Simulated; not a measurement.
# A two-dimensional sheet of GaN of the honeycomb type: a line through a two-coordinate scan, part 2 of 2

How does the energy of a two-dimensional sheet of GaN of the honeycomb type (2 atoms in the cell) vary with lattice constant a of the sheet (both vectors scaled alike), at buckling: height of Ga1 above N2 = 0.286 Å?

DFT PBE, scalar-relativistic, plane waves, PAW.

## Step 10: The run at (3.343 Å, 0.286 Å)

File input.yaml:

```yaml
crystal:
  lattice:
    - [3.343, 0.0, 0.0]
    - [-1.6715, 2.8951229249, 0.0]
    - [0.0, 0.0, 28.0]
  atoms:
    - { symbol: Ga, position: [0.3333333333, 0.6666666667, 0.5051071429] }
    - { symbol: "N", position: [0.6666666667, 0.3333333333, 0.4948928571] }
  periodic: [true, true, false]
basis:
  ecutwfc: 420
kpoints:
  mp_grid: { grid: [12, 12, 1] }
hamiltonian:
  xc: pbe
  pseudopotentials: { kind: paw, paw: { folder: soft_1 } }
scf:
  occupations: { method: gaussian, width: 0.02 }
output:
  forces: true
  stress: true
  eigenvalues: true
```

Run with:

```console
$ dft run input.yaml --threads 1 --pin off --max-ram 3072MiB --backend cpu --events-out ev --progress --plain --runs-dir out
```

The log of the run:

```text
Warning: RAYON_NUM_THREADS=1 ignored (pool sized by the plan → 1); use --threads N
Engine: dft, aarch64-unknown-linux-gnu
Pseudopotentials: kind: paw
Pseudopotential: Ga, paw, valence charge 13, recommended cutoff 420 eV (normal), <dir>
Pseudopotential: N, paw, valence charge 5, recommended cutoff 420 eV (normal), <dir>
Functional definition: PBE
  parameter kappa = 0.804
  parameter beta = 0.06672455060314922
  exchange = pbe_x(kappa = kappa, mu = beta*pi^2/3)
  correlation = pbe_c(beta = beta)
Crystal: 2 atoms, lattice volume = 270.995 Å³
Basis set: ecut = 420 eV, 5361 PW (Γ), exchange–correlation on 48×48×384 points (8 copies of the dense FFT grid, shifted against one another)
Bands: 13, of which v1, the nominal top of the filled ones, is band 9 counted from 1 (8 counted from 0)
Symmetry: 6 space group operations
Space group: P3m1 (ITA 156), of the structure as read, at distance tolerance 6.5e-5 Å
k-points: 19 of 144 (time reversal used)
Non-local potential: Ga, projectors of the file, l = 0: 2, l = 1: 2, l = 2: 3, l = 3: 1
Non-local potential: N, projectors of the file, l = 0: 2, l = 1: 2, l = 2: 1
PAW form: soft (Blöchl's): semilocal exchange-correlation on the pseudo side does not see the compensation charge
PAW one-centre angular grid: Ga, 590 points (default); XC on 64 Gauss nodes
PAW one-centre angular grid: N, 110 points (default); XC on 64 Gauss nodes
Initial density: superposition of atomic densities (neutral atoms: chi_scale 0, normalization atom)
Initial wavefunctions: pseudopotential atomic-orbital guess
Functional: x = pbe(κ = 0.804, μ = 0.2195149727645171), c = pbe(β = 0.06672455060314922)
SCF iter   1: F=—  HF=-4169.415840 eV  |F-HF|=—  |Δ(HF+E_count)|=         —  Δρ=5.13e-2  dr2=1.03e1  ethr=3.10e-3  ⟨swp⟩=8.6  Hψ=1967  notcnv=0
preconditioner: auto → none  [insulator: Δε(μ)=3.348 eV  Ē_g=16.162 eV  σ=0.020 eV  W_gap=1.00  n_scr=14 (ndim 8)  ℏωp=9.6 eV  f_vac=0.814  D(μ)=0.00/eV (n_scr^D=0)  ε∞_Penn≈1.4]
SCF iter   2: F=—  HF=-4169.110131 eV  |F-HF|=—  |Δ(HF+E_count)|=   3.06e-1  Δρ=5.36e-2  dr2=1.24e1  ethr=3.10e-3  ⟨swp⟩=4.8  Hψ=882  notcnv=0
SCF iter   3: F=—  HF=-4166.983454 eV  |F-HF|=—  |Δ(HF+E_count)|=    2.13e0  Δρ=1.07e-2  dr2=4.34e-1  ethr=3.10e-3  ⟨swp⟩=3.9  Hψ=802  notcnv=0
SCF iter   4: F=—  HF=-4166.905289 eV  |F-HF|=—  |Δ(HF+E_count)|=   7.82e-2  Δρ=6.19e-3  dr2=6.34e-2  ethr=2.41e-3  ⟨swp⟩=3.3  Hψ=612  notcnv=0
SCF iter   5: F=—  HF=-4166.900882 eV  |F-HF|=—  |Δ(HF+E_count)|=   4.41e-3  Δρ=1.57e-3  dr2=2.55e-2  ethr=3.52e-4  ⟨swp⟩=5.1  Hψ=858  notcnv=0
SCF iter   6: F=—  HF=-4166.896151 eV  |F-HF|=—  |Δ(HF+E_count)|=   4.73e-3  Δρ=7.05e-4  dr2=4.98e-3  ethr=1.42e-4  ⟨swp⟩=2.6  Hψ=397  notcnv=0
SCF iter   7: F=—  HF=-4166.895179 eV  |F-HF|=—  |Δ(HF+E_count)|=   9.72e-4  Δρ=1.64e-4  dr2=9.90e-5  ethr=2.77e-5  ⟨swp⟩=3.7  Hψ=454  notcnv=0
SCF iter   8: F=—  HF=-4166.895130 eV  |F-HF|=—  |Δ(HF+E_count)|=   4.92e-5  Δρ=3.05e-5  dr2=3.11e-6  ethr=5.50e-7  ⟨swp⟩=2.8  Hψ=524  notcnv=0
SCF iter   9: F=—  HF=-4166.895130 eV  |F-HF|=—  |Δ(HF+E_count)|=   4.55e-8  Δρ=1.71e-5  dr2=3.38e-6  ethr=1.73e-8  ⟨swp⟩=2.8  Hψ=448  notcnv=0
SCF iter  10: F=-4166.895129 eV  HF=-4166.895129 eV  |F-HF|=2.05e-8  |Δ(HF+E_count)|=   6.94e-7  Δρ=1.41e-6  dr2=2.54e-8  ethr=5.56e-10  ⟨swp⟩=9.8  Hψ=1950  notcnv=0
SCF 1 converged in 10 iterations: F = -4166.895129 eV  dr2 = 2.54e-8
SCF converged after 10 iterations
Free energy (F): -4166.895129 eV
Harris-Foulkes:  -4166.895129 eV  (|F-HF|=2.05e-8)
Internal energy: -4166.895129 eV  (E = F + TS)
E sigma→0 (E₀):  -4166.895129 eV
Fermi energy:    -4.742508 eV
--- Per-component energies (eV) ---
  E_band       = -272.224414
  E_kinetic    = 233.541044
  E_local      = -21084.981109  (includes V_loc(G=0)·N_el)
  E_nonlocal   = -56.308359
  E_hartree    = 10596.824889
  E_xc         = -119.666605
  E_vxc        = -127.157324  (∫ρ·V_xc dr)
  E_paw        = -2121.487529  (= ΣΔE_a)
  E_vpaw       = -430.968073  (= ΣTr[D̂ρ^β])
  E_aug_tail   = 0.000623  (compensation charges beyond the density's cutoff)
  E_ewald      = 8385.181916
  E_smearing   = -0.000000  (= −TS)
  E_closure    = -0.000000  (closes the sum)
  Σ components = -4166.895129   (vs F -4166.895129, Δ=0.00e0)
--- Forces (eV/Å), atoms counted from 1 ---
  atom   1  Ga    -0.00000000    -0.00000000    -1.13819209
  atom   2  N      0.00000000    -0.00000000     1.13804712
  max |Σ_I F_I| component: 1.45e-4 eV/Å
--- 2D stress c σ (N/m, compression-positive) ---
       -6.233992      -0.000000      -0.000000
       -0.000000      -6.233992      -0.000000
        0.000000       0.000000       0.000000
  P = ½ c Tr σ = -6.2340 N/m
--- Band table (eV; the first three rows and the last of 19) ---
  k-point 0: bands = ["-20.1349", "-18.9434", "-18.9434", "-18.8306", "-18.8306", "-18.0995", "-7.8266", "-5.8537", "-5.8537", "-4.0124", "-1.2368 (-1.2374°)", "-0.3567", "0.3114"]
  k-point 1: bands = ["-20.1021", "-18.9511", "-18.9337", "-18.8351", "-18.8289", "-18.0510", "-7.7639", "-6.4466", "-5.9658", "-3.5441", "-1.0820 (-1.0828°)", "-0.2361", "0.3985"]
  k-point 2: bands = ["-20.0192", "-18.9668", "-18.9101", "-18.8475", "-18.8210", "-17.9043", "-7.9222", "-7.1615", "-6.2560", "-2.8453", "-0.6594 (-0.6603°)", "0.1020", "0.6409"]
  k-point 18: bands = ["-19.7460", "-18.9835", "-18.8982", "-18.8891", "-18.7372", "-16.6387", "-10.7147", "-9.1118", "-5.4728", "-1.4663", "1.8937", "2.0390", "3.4835"]
  ° read free of the cell's end (the report's vacuum.weakly_bound_levels)
```

Run time: 15 s. Hardware: 1 thread of Arm Neoverse N1, shared host; peak memory 0.4 GiB.

Read from this run: gap on the mesh 1.46 eV; ionisation potential 4.76 eV (top face), 6.19 eV (bottom face); electron affinity 3.30 eV (top face), 4.73 eV (bottom face).

## Step 11: Grid point (3.405 Å, 0.286 Å)

input.yaml: that of step 10 with these lines changed.

```diff
@@ -2,4 +2,4 @@
   lattice:
-    - [3.343, 0.0, 0.0]
-    - [-1.6715, 2.8951229249, 0.0]
+    - [3.405, 0.0, 0.0]
+    - [-1.7025, 2.9488164999, 0.0]
     - [0.0, 0.0, 28.0]
```

Run with:

```console
$ dft run input.yaml --threads 1 --pin off --max-ram 3072MiB --backend cpu --events-out ev --progress --plain --runs-dir out
```

The log of the run:

```text
[... 35 lines left out ...]
SCF 1 converged in 10 iterations: F = -4166.733175 eV  dr2 = 3.36e-9
SCF converged after 10 iterations
Free energy (F): -4166.733175 eV
Harris-Foulkes:  -4166.733175 eV  (|F-HF|=1.46e-9)
Internal energy: -4166.733175 eV  (E = F + TS)
E sigma→0 (E₀):  -4166.733175 eV
Fermi energy:    -4.896620 eV
--- Per-component energies (eV) ---
  E_band       = -273.070119
  E_kinetic    = 232.027438
  E_local      = -20399.895689  (includes V_loc(G=0)·N_el)
  E_nonlocal   = -56.464664
  E_hartree    = 10254.121679
  E_xc         = -119.127499
  E_vxc        = -126.428142  (∫ρ·V_xc dr)
  E_paw        = -2121.205503  (= ΣΔE_a)
  E_vpaw       = -430.553768  (= ΣTr[D̂ρ^β])
  E_aug_tail   = 0.000646  (compensation charges beyond the density's cutoff)
  E_ewald      = 8043.810418
  E_smearing   = -0.000000  (= −TS)
  E_closure    = 0.000000  (closes the sum)
  Σ components = -4166.733175   (vs F -4166.733175, Δ=0.00e0)
--- Forces (eV/Å), atoms counted from 1 ---
  atom   1  Ga    -0.00000000     0.00000000    -1.12304745
  atom   2  N      0.00000000     0.00000000     1.12302948
  max |Σ_I F_I| component: 1.80e-5 eV/Å
--- 2D stress c σ (N/m, compression-positive) ---
       -8.000561       0.000000       0.000000
        0.000000      -8.000561       0.000000
        0.000000       0.000000       0.000000
  P = ½ c Tr σ = -8.0006 N/m
--- Band table (eV; the first three rows and the last of 19) ---
  k-point 0: bands = ["-20.0151", "-19.0410", "-19.0410", "-18.9607", "-18.9607", "-18.1492", "-7.7124", "-5.9483", "-5.9483", "-4.3193", "-1.2870 (-1.2874°)", "-0.3444", "0.2610"]
  k-point 1: bands = ["-19.9890", "-19.0495", "-19.0341", "-18.9648", "-18.9580", "-18.0983", "-7.6718", "-6.5372", "-6.0521", "-3.8094", "-1.1503 (-1.1507°)", "-0.2328", "0.3448"]
  k-point 2: bands = ["-19.9236", "-19.0680", "-19.0192", "-18.9756", "-18.9466", "-17.9466", "-7.9839", "-7.0861", "-6.3212", "-3.0673", "-0.7782 (-0.7786°)", "0.0769", "0.5824"]
  k-point 18: bands = ["-19.7089", "-19.1052", "-19.0219", "-19.0127", "-18.8640", "-16.7554", "-10.6706", "-8.9752", "-5.4742", "-1.6351", "1.4653", "1.8930", "3.2600"]
  ° read free of the cell's end (the report's vacuum.weakly_bound_levels)
```

Run time: 15 s. Hardware: 1 thread of Arm Neoverse N1, shared host; peak memory 0.4 GiB.

This gives gap on the mesh 1.15 eV; ionisation potential 4.80 eV (top face), 6.15 eV (bottom face); electron affinity 3.64 eV (top face), 5.00 eV (bottom face).

## Step 12: The line in numbers

This closing draws on all 2 parts.

| lattice constant a of the sheet (both vectors scaled alike) (Å) | step | energy (meV/atom) | slope (meV/atom per Å) | band gap on the k-mesh (eV) |
| --- | --- | --- | --- | --- |
| 2.971 | 3 | 336 | −3289 | 2.07 |
| 3.033 | 4 | 168 | −2182 | 2.20 |
| 3.095 | 5 | 62 | −1253 | 2.26 |
| 3.157 | 6 | 9 | −477 | 2.24 |
| 3.219 | 7 | 0 | 166 | 2.02 |
| 3.281 | 9 | 27 | 695 | 1.75 |
| 3.343 | 10 | 84 | 1126 | 1.46 |
| 3.405 | 11 | 165 | 1472 | 1.15 |

Energies count from the lowest point of the line. Slopes come from the forces (and the stress, where the cell changes), not from differences of energies.

| run | outcome |
| --- | --- |
| step 8, run with mp_grid.shift [0.5, 0.5, 0.0], ecutwfc left out (against step 7) | 0.0 meV/atom; the gap on the mesh goes from 2.02 to 2.16 eV |

In words: Along the line the energy is lowest at 3.219 Å. Energies and slopes round the minimum, fitted together, put the minimum at 3.2020 Å, with a curvature of about 9900 meV/atom per Å². The highest point computed, at 2.971 Å, lies 336 meV/atom above the lowest. This is one cut through a surface in two coordinates; the map's lowest point lies off it. The gap on the mesh closes on part of the grid.

These are semilocal Kohn-Sham gaps, which aren't the measured quantity. Such gaps usually fall short of the measured ones.
